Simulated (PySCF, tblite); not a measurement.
**CH12AsNSi3: geometry, infrared bands and NMR shifts**

Wanted: the infrared bands and NMR shifts of CH12AsNSi3 (`CN[SiH2][As]([SiH3])[SiH3]`), by calculation.

Computed with tblite 0.8.0 and PySCF 2.14.0, with density-fitted response routines of our own, on a single molecule in the gas phase. Atoms count from 0, in the outputs and in this text.

### Step 1. The molecule as given

18 atoms, charge 0, multiplicity 1; geometry from: force field or distance geometry start.

Bonds of the start (Å): C0–N1 1.47, N1–Si2 1.77, Si2–As3 2.33, As3–Si4 2.33, As3–Si5 2.33, C0–H6 1.11, C0–H7 1.09, C0–H8 1.11, N1–H9 1.05, Si2–H10 1.48, Si2–H11 1.46, Si4–H12 1.48, Si4–H13 1.47, Si4–H14 1.47, Si5–H15 1.45, Si5–H16 1.49, Si5–H17 1.48.

### Step 2. Optimising the geometry with GFN2-xTB

What the job is given:

```
{"job": {"kind": "relax", "xc": "GFN2-xTB", "basis": "xTB"}, "charge": 0, "multiplicity": 1}
C      3.316700     0.426800    -0.325700
N      2.210100    -0.508300    -0.563900
Si     0.828100     0.135600     0.343000
As    -1.182400    -0.128100    -0.812300
Si    -2.177400    -2.074000     0.003100
Si    -2.540900     1.680100    -0.259800
H      3.059400     0.976800     0.603400
H      4.287700    -0.069600    -0.239100
H      3.303900     1.101800    -1.207700
H      2.532800    -1.430300    -0.170900
H      1.053800     1.598900     0.452300
H      0.808300    -0.508400     1.651900
H     -2.722300    -2.798900    -1.164400
H     -3.261700    -1.723600     0.930700
H     -1.129100    -2.867200     0.655800
H     -2.814700     2.439000    -1.468400
H     -1.774400     2.523100     0.700100
H     -3.806600     1.232600     0.361800
```

On the command line:

```
$ OMP_NUM_THREADS=1 python probes_run.py task.json out
```

This one command runs all jobs of the session in turn.

What it wrote:

```text
step      E/eV     max force
  0    -509.93767    1.653
  1    -510.05916    1.020
  2    -510.17271    1.164
  3    -510.26334    0.699
  4    -510.33460    0.699
  5    -510.39039    0.487
  6    -510.41478    0.387
  7    -510.42990    0.383
  8    -510.44664    0.312
  9    -510.46425    0.347
 10    -510.48125    0.382
 11    -510.50012    0.407
 12    -510.52152    0.506
 13    -510.54207    0.411
 14    -510.55549    0.181
 15    -510.56184    0.195
 16    -510.56635    0.174
 17    -510.57152    0.185
 18    -510.57663    0.169
 19    -510.58111    0.195
 20    -510.58486    0.218
 21    -510.58837    0.131
 22    -510.59148    0.160
 23    -510.59377    0.171
 24    -510.59529    0.096
 25    -510.59661    0.091
 26    -510.59834    0.112
 27    -510.60061    0.137
 28    -510.60349    0.160
 29    -510.60605    0.157
 30    -510.60846    0.131
 31    -510.61138    0.182
 32    -510.61534    0.233
 33    -510.61942    0.284
 34    -510.59476    1.251
 35    -510.62408    0.151
 36    -510.62633    0.121
 37    -510.63336    0.496
 38    -510.63730    0.162
 39    -510.64156    0.120
 40    -510.64690    0.144
 41    -510.64979    0.171
 42    -510.65361    0.196
 43    -510.65791    0.125
 44    -510.66000    0.100
 45    -510.66134    0.088
 46    -510.66285    0.117
 47    -510.66461    0.156
 48    -510.66600    0.081
 49    -510.66713    0.094
 50    -510.66814    0.084
 51    -510.66917    0.089
 52    -510.67009    0.111
 53    -510.67109    0.128
 54    -510.67222    0.126
 55    -510.67354    0.104
 56    -510.67483    0.097
 57    -510.67615    0.091
 58    -510.67785    0.126
 59    -510.68034    0.173
 60    -510.68404    0.217
 61    -510.68939    0.254
 62    -510.69681    0.280
 63    -510.70641    0.230
 64    -510.71712    0.233
 65    -510.72032    0.381
 66    -510.70154    0.755
 67    -510.72755    0.127
 68    -510.72922    0.176
 69    -510.73168    0.210
 70    -510.73334    0.185
 71    -510.73913    0.139
 72    -510.74226    0.139
 73    -510.74393    0.087
 74    -510.74484    0.084
 75    -510.74570    0.075
 76    -510.74685    0.079
 77    -510.74834    0.106
 78    -510.74939    0.105
 79    -510.75046    0.105
 80    -510.75168    0.108
 81    -510.75302    0.094
 82    -510.75408    0.062
 83    -510.75471    0.052
 84    -510.75509    0.045
 85    -510.75547    0.045
 86    -510.75594    0.046
 87    -510.75649    0.050
 88    -510.75700    0.058
 89    -510.75745    0.057
 90    -510.75791    0.049
 91    -510.75845    0.060
 92    -510.75909    0.057
 93    -510.75976    0.056
 94    -510.76033    0.059
 95    -510.76080    0.075
 96    -510.76121    0.090
 97    -510.76171    0.086
 98    -510.76223    0.064
 99    -510.76264    0.041
100    -510.76292    0.036
101    -510.76314    0.033
102    -510.76341    0.041
103    -510.76383    0.050
104    -510.76442    0.059
105    -510.76506    0.059
106    -510.76556    0.045
107    -510.76590    0.052
108    -510.76622    0.054
109    -510.76661    0.052
110    -510.76702    0.064
111    -510.76734    0.060
112    -510.76757    0.037
113    -510.76778    0.035
114    -510.76802    0.037
115    -510.76829    0.053
116    -510.76860    0.062
117    -510.76899    0.060
118    -510.76956    0.071
119    -510.77029    0.073
120    -510.77111    0.070
121    -510.77190    0.062
122    -510.77267    0.080
123    -510.77334    0.105
124    -510.77464    0.086
125    -510.77679    0.062
126    -510.77790    0.091
127    -510.77855    0.071
128    -510.77906    0.069
129    -510.77957    0.058
130    -510.78017    0.073
131    -510.78104    0.085
132    -510.78184    0.101
133    -510.78258    0.105
134    -510.78303    0.062
135    -510.78341    0.052
136    -510.78377    0.056
137    -510.78421    0.071
138    -510.78458    0.078
139    -510.78496    0.066
140    -510.78530    0.050
141    -510.78561    0.036
142    -510.78581    0.041
143    -510.78597    0.021
144    -510.78607    0.019
145    -510.78618    0.020
146    -510.78632    0.028
147    -510.78648    0.033
148    -510.78668    0.031
149    -510.78688    0.033
150    -510.78705    0.033
151    -510.78720    0.050
152    -510.78736    0.034
153    -510.78759    0.039
154    -510.78807    0.060
155    -510.78845    0.063
156    -510.78900    0.063
157    -510.78951    0.082
158    -510.78985    0.086
159    -510.79054    0.076
160    -510.79116    0.066
161    -510.79204    0.056
162    -510.79276    0.074
163    -510.79334    0.066
164    -510.79380    0.068
165    -510.79440    0.049
166    -510.79492    0.048
167    -510.79592    0.057
168    -510.79639    0.063
169    -510.79708    0.064
170    -510.79788    0.077
171    -510.79836    0.079
172    -510.79909    0.048
173    -510.79941    0.038
174    -510.79974    0.035
175    -510.79993    0.032
176    -510.80020    0.029
177    -510.80045    0.030
178    -510.80073    0.041
179    -510.80112    0.067
180    -510.80157    0.046
181    -510.80204    0.052
182    -510.80245    0.052
183    -510.80284    0.048
184    -510.80325    0.046
185    -510.80370    0.059
186    -510.80420    0.065
187    -510.80477    0.063
188    -510.80530    0.070
189    -510.80597    0.066
190    -510.80666    0.046
191    -510.80698    0.044
192    -510.80732    0.037
193    -510.80756    0.040
194    -510.80783    0.045
195    -510.80818    0.045
196    -510.80862    0.048
197    -510.80910    0.048
198    -510.80956    0.051
199    -510.81004    0.054
200    -510.81054    0.059
201    -510.81106    0.049
202    -510.81153    0.060
203    -510.81208    0.056
204    -510.81277    0.077
205    -510.81380    0.076
206    -510.81467    0.074
207    -510.81532    0.085
208    -510.81571    0.080
209    -510.81624    0.055
210    -510.81665    0.036
211    -510.81721    0.041
212    -510.81762    0.053
213    -510.81821    0.060
214    -510.81890    0.072
215    -510.81935    0.116
216    -510.81998    0.083
217    -510.82054    0.062
218    -510.82130    0.053
219    -510.82161    0.062
220    -510.82193    0.046
221    -510.82218    0.032
222    -510.82238    0.041
223    -510.82254    0.033
224    -510.82273    0.028
225    -510.82287    0.028
226    -510.82301    0.027
227    -510.82317    0.034
228    -510.82343    0.043
229    -510.82393    0.071
230    -510.82467    0.081
231    -510.82529    0.082
232    -510.82544    0.068
233    -510.82611    0.060
234    -510.82643    0.040
235    -510.82704    0.048
236    -510.82742    0.038
237    -510.82788    0.048
238    -510.82829    0.043
239    -510.82859    0.039
240    -510.82884    0.044
241    -510.82881    0.062
242    -510.82912    0.038
243    -510.82923    0.037
244    -510.82934    0.026
245    -510.82950    0.023
246    -510.82961    0.019
247    -510.82975    0.024
248    -510.82985    0.020
249    -510.82994    0.025
250    -510.83003    0.026
251    -510.83013    0.026
252    -510.83024    0.029
253    -510.83036    0.026
254    -510.83046    0.022
255    -510.83055    0.020
256    -510.83062    0.019
257    -510.83071    0.021
258    -510.83081    0.024
259    -510.83093    0.023
260    -510.83105    0.024
261    -510.83120    0.025
262    -510.83137    0.032
263    -510.83159    0.030
264    -510.83180    0.027
265    -510.83194    0.022
266    -510.83203    0.019
267    -510.83211    0.018
268    -510.83217    0.012
269    -510.83221    0.011
270    -510.83223    0.010
271    -510.83226    0.009
```

The steps of the relaxation: (not every step is listed)

```tsv
step	energy from step 0 (eV)	largest force (eV/Å)
0	0.0000	1.6534
1	-0.1215	1.0200
2	-0.2350	1.1636
3	-0.3257	0.6993
4	-0.3969	0.6993
5	-0.4527	0.4870
6	-0.4771	0.3869
7	-0.4922	0.3831
8	-0.5090	0.3124
33	-0.6817	0.2841
58	-0.7402	0.1257
83	-0.8170	0.0518
108	-0.8285	0.0542
133	-0.8449	0.1046
158	-0.8522	0.0856
183	-0.8652	0.0479
208	-0.8780	0.0803
233	-0.8884	0.0604
258	-0.8931	0.0242
266	-0.8944	0.0188
267	-0.8944	0.0181
268	-0.8945	0.0119
269	-0.8945	0.0107
270	-0.8946	0.0102
271	-0.8946	0.0095
```

Close pairs (by a distance rule), those that changed most:

```tsv
bond	before (Å)	after (Å)	change (Å)
N1–Si2	1.774	1.720	-0.054
N1–H9	1.053	1.010	-0.043
C0–N1	1.468	1.440	-0.028
Si2–H11	1.459	1.485	+0.026
C0–H6	1.110	1.087	-0.023
C0–H8	1.111	1.092	-0.019
Si5–H16	1.490	1.472	-0.017
As3–Si5	2.328	2.311	-0.017
```

The final coordinates are the input of the step that follows.

### Step 3. Harmonic vibrations with GFN2-xTB

What the job is given:

```
{"job": {"kind": "ir", "xc": "GFN2-xTB", "basis": "xTB"}, "charge": 0, "multiplicity": 1}
C      3.358338     0.122466    -0.122770
N      2.017782    -0.078928    -0.607753
Si     0.643980     0.618710     0.157084
As    -1.134973    -0.076742    -1.156058
Si    -1.773229    -1.948330     0.054387
Si    -2.674411     1.396331    -0.260059
H      3.441162     1.142648     0.244029
H      3.618462    -0.558038     0.696236
H      4.079326    -0.017413    -0.930445
H      1.908257    -0.986337    -1.038122
H      0.891839     2.069456     0.111156
H      0.533865     0.291715     1.600963
H     -3.068994    -2.450585    -0.426522
H     -1.911106    -1.748863     1.506458
H     -0.800285    -3.039259    -0.124010
H     -2.325369     2.777980    -0.618362
H     -2.798062     1.360339     1.206666
H     -4.015341     1.131167    -0.803096
```

What it wrote:

```text
mode    cm-1     km/mol
  1      14.4      0.41
  2      66.9      0.45
  3      80.3      1.28
  4      82.6      0.81
  5      94.8      0.13
  6     102.5      0.20
  7     112.9      0.59
  8     135.0      0.33
  9     153.7      2.87
 10     254.8      4.19
 11     354.7      2.51
 12     368.6      2.55
 13     392.6      7.26
 14     432.2      8.11
 15     436.9     53.97
 16     459.2     19.19
 17     472.3     55.49
 18     479.2     80.78
 19     486.6     35.20
 20     578.1     22.50
 21     712.1    604.91
 22     772.5    868.78
 23     796.6     70.84
 24     801.8    301.88
 25     806.8     16.37
 26     809.9    159.16
 27     813.7    133.51
 28     822.7    243.37
 29     845.4    418.37
 30    1062.5     43.11
 31    1110.3      3.07
 32    1158.7     86.90
 33    1359.2     88.22
 34    1422.9      3.84
 35    1493.4      3.44
 36    1503.7      2.86
 37    2049.5    267.08
 38    2154.8     87.11
 39    2161.4     65.66
 40    2169.1    396.63
 41    2173.4    599.12
 42    2179.7     24.64
 43    2188.2    575.39
 44    2196.3    483.19
 45    2902.7     68.93
 46    2974.1     60.63
 47    3033.7     24.65
 48    3417.0     11.61
```

Which atoms move in the most intense modes:

```tsv
cm⁻¹	km/mol	atoms
712	604.9	H10 47 %, H11 36 %, Si2 10 %
772	868.8	H17 17 %, H16 16 %, H12 16 %, H13 15 %
802	301.9	H14 21 %, H12 20 %, H15 12 %
845	418.4	H10 39 %, H11 39 %
2169	396.6	H14 51 %, H10 36 %
2173	599.1	H13 49 %, H16 46 %
2188	575.4	H12 53 %, H17 40 %
2196	483.2	H15 87 %
```

### Step 4. NMR shieldings: PBE0/pcSseg-1

The job, as its differences from that of step 3:

```diff
@@ -1,2 +1,2 @@
-{"job": {"kind": "ir", "xc": "GFN2-xTB", "basis": "xTB"}, "charge": 0, "multiplicity": 1}
+{"job": {"kind": "nmr", "xc": "PBE0", "basis": "pcSseg-1"}, "charge": 0, "multiplicity": 1}
 C      3.358338     0.122466    -0.122770
```

With the program's defaults for keys left out, this is: GIAO PBE0/pcSseg-1 NMR shielding, non-relativistic, gas phase.

What it wrote:

```text
coarse grid: 66536 points
cycle   1  E = -3203.3804368300  dE = -6.139e-01  |g| = 7.535e-01  |ddm| = 3.866e+00
cycle   2  E = -3203.3582956121  dE =  2.214e-02  |g| = 6.644e-01  |ddm| = 9.108e-01
cycle   3  E = -3203.4184881994  dE = -6.019e-02  |g| = 1.890e-01  |ddm| = 7.212e-01
cycle   4  E = -3203.4260393883  dE = -7.551e-03  |g| = 3.730e-02  |ddm| = 1.867e-01
cycle   5  E = -3203.4262070483  dE = -1.677e-04  |g| = 6.935e-03  |ddm| = 2.863e-02
cycle   6  E = -3203.4262160868  dE = -9.039e-06  |g| = 1.701e-03  |ddm| = 1.007e-02
final grid: 135520 points
cycle   7  E = -3203.4262361995  dE =  3.320e-07  |g| = 2.170e-03  |ddm| = 6.102e-03
cycle   8  E = -3203.4262354728  dE =  7.267e-07  |g| = 2.949e-03  |ddm| = 7.034e-03
cycle   9  E = -3203.4262375702  dE = -2.097e-06  |g| = 2.087e-04  |ddm| = 3.700e-03
cycle  10  E = -3203.4262375782  dE = -8.021e-09  |g| = 1.422e-05  |ddm| = 2.182e-04
cycle  11  E = -3203.4262375782  dE = -4.093e-11  |g| = 4.104e-06  |ddm| = 2.190e-05
converged SCF energy = -3203.4262375782

GIAO shielding tensors (ppm)
atom      isotropic    diamagn.    paramagn.     s11        s22        s33       span
  0 C      152.774     240.430     -87.656    128.371    141.729    188.223     59.851
  1 N      248.445     326.170     -77.724    207.002    249.861    288.472     81.470
  2 Si     371.595     882.265    -510.670    323.873    345.337    445.575    121.702
  3 As    2181.249    2883.441    -702.192   2101.774   2161.055   2280.917    179.142
  4 Si     426.302     880.489    -454.186    379.423    419.233    480.251    100.827
  5 Si     433.200     879.896    -446.696    397.139    420.393    482.070     84.931
  6 H       29.184      27.875       1.309     24.944     27.148     35.460     10.516
  7 H       28.800      27.418       1.383     23.188     26.817     36.396     13.209
  8 H       28.698      26.197       2.501     23.213     26.350     36.530     13.317
  9 H       32.138      36.115      -3.976     21.147     34.802     40.466     19.318
 10 H       26.671      31.509      -4.838     22.626     25.786     31.600      8.974
 11 H       26.373      31.677      -5.304     22.499     25.414     31.207      8.708
 12 H       27.527      29.142      -1.615     23.254     24.769     34.558     11.304
 13 H       27.604      29.420      -1.816     23.613     25.220     33.980     10.367
 14 H       27.560      29.706      -2.145     23.183     25.289     34.209     11.026
 15 H       27.553      28.849      -1.295     23.208     24.942     34.510     11.302
 16 H       27.705      28.781      -1.077     23.394     25.477     34.243     10.849
 17 H       27.593      28.646      -1.052     23.374     24.746     34.661     11.287
```

It took 92 s on 1 thread of Arm Neoverse N1, shared host; peak memory 0.91 GiB.

Shifts follow as δ = σ(reference) − σ, with reference shieldings (ppm) from runs at the same level and on the same kind of geometry: ¹H TMS 31.72, ¹³C TMS 186.9, ²⁹Si TMS 349.2, ¹⁵N NH3 267.7, ⁷⁵As AsH3 1989. The references are single molecules in the gas phase, so shifts against H2O, NH3, PH3, H3PO4 or CFCl3 are not on the usual liquid scales and can be off by tens of ppm. Shifts against hydride references such as AlH4− lie on their own scale. Atoms listed in one row are averaged.

```tsv
atoms	environment	σ (ppm)	δ (ppm)
C0	methyl carbon bonded to N	152.8	34.2
H10, H11	hydrogen on a silicon bonded to As, N	26.52	5.20
H12, H13, H14, H15, H16, H17	hydrogen on a silicon bonded to As	27.59	4.13
H6, H7, H8	hydrogen on a methyl carbon bonded to N	28.89	2.82
H9	hydrogen on a nitrogen bonded to C, Si	32.14	-0.42
N1	nitrogen bonded to C, Si, H	248.4	19.3
Si2	silicon bonded to As, N, 2 H	371.6	-22.4
Si4, Si5	silicon bonded to As, 3 H	429.8	-80.6
As3	arsenic bonded to 3 Si	2181	-193
```

Charges from the same density, by scheme (e):

```tsv
atoms	Mulliken	IAO	Hirshfeld	ESP fit
C0	-0.09	-0.30	-0.07	-0.17
N1	-0.68	-0.67	-0.25	-0.60
Si2	0.70	0.69	0.29	0.45
As3	-0.76	-0.25	-0.04	-0.35
Si4, Si5	0.39	0.38	0.23	0.40
```

Mayer bond orders: C0–N1 0.97, N1–Si2 1.00, Si2–As3 0.88, As3–Si4 0.91, As3–Si5 0.91.

Orbitals, density, ELF and potential are computed afterwards from the orbital file.

Frontier orbitals at PBE0/pcSseg-1, with the share of their density that lies nearest to each atom:

```tsv
orbital	energy (eV)	lies on
HOMO	-6.81	N1 60 %; H7, H9, H11 about 8 % each
LUMO	-0.29	Si2 16 %; As3 14 %; H10 12 %
```

ELF in a plane through or near 6 of the atoms.

Ten even steps from ' ' (0.00) to '@' (1.00):
```
                                                        
                                                        
                                    ..                  
                                --%%@@%%--              
                    ==%%%%==    ##@@@@@@##              
                  ::@@@@@@@@    **@@@@@@**..            
          --##++  ..@@@@@@@@::  ::**++::..--==--        
        ..%%@@@@==  ==@@@@%%--..--::::##  %%@@%%==      
        ..++@@@@==..--..==..**++++##..::..%%@@@@==      
        ::++==..****%%==**::%%##++####--::++****..      
        --++**--**##%%##--==**++++++==..                
          ::++==..++**--....::++%%##++::..              
          ..::    ::::..    ..==..++..++##**::          
                            **##::**==@@@@@@%%..        
                          ##@@@@%%::--@@@@@@%%..        
                        ::@@@@@@@@##::##@@%%==          
                          **@@@@@@==    ....            
                            ==**--                      
                                                        
                                                        
```
The map spans 13.4 Å across and 11.3 Å up, centred on the molecule. Atoms in the plane (x, y in Å): C0 (-3.4, 0.1), Si2 (-0.6, 0.6), Si4 (1.8, -1.9), Si5 (2.7, 1.4), H10 (-0.9, 2.1), H14 (0.8, -3.0).

On the surface of density 0.002 e/bohr³ the electrostatic potential runs from -0.85 V near N1 to 1.35 V near H9.

### Step 5. Summary of results

| quantity | value |
| --- | --- |
| strongest single infrared mode (GFN2-xTB) | 772 cm⁻¹, 869 km/mol |
| zero-point energy (GFN2-xTB) | 73.6 kcal/mol |
| ¹³C shifts against TMS (PBE0/pcSseg-1) | 34.2 ppm |
| ¹H shifts against TMS (PBE0/pcSseg-1, means over atoms taken as alike) | 5.20, 4.13, 2.82, -0.42 ppm |
| ¹⁵N shifts against NH3 (PBE0/pcSseg-1) | 19.3 ppm |
| ²⁹Si shifts against TMS (PBE0/pcSseg-1, means over atoms taken as alike) | -22.4, -80.6 ppm |
| ⁷⁵As shifts against AsH3 (PBE0/pcSseg-1) | -193 ppm |
| surface potential, least and greatest | -0.85 V and 1.35 V |

Relaxing lowered the energy by 0.895 eV in 271 steps; the close pair that moved most is N1–Si2, from 1.774 to 1.720 Å. No mode is imaginary among the 48: a minimum at this level. The strongest single mode, at 772 cm⁻¹, has its largest shares on H17, H16, H12 and H13 (the list is cut at 4 atoms). Unscaled tight-binding wavenumbers are off by several per cent, some by more. Its intensities can rank the bands wrongly. At PBE0/pcSseg-1: Shielding is most anisotropic at As3 (span 179 ppm, paramagnetic term -702 ppm). Spin-orbit coupling is left out, which matters for shieldings and couplings at and beside the heavy atoms.
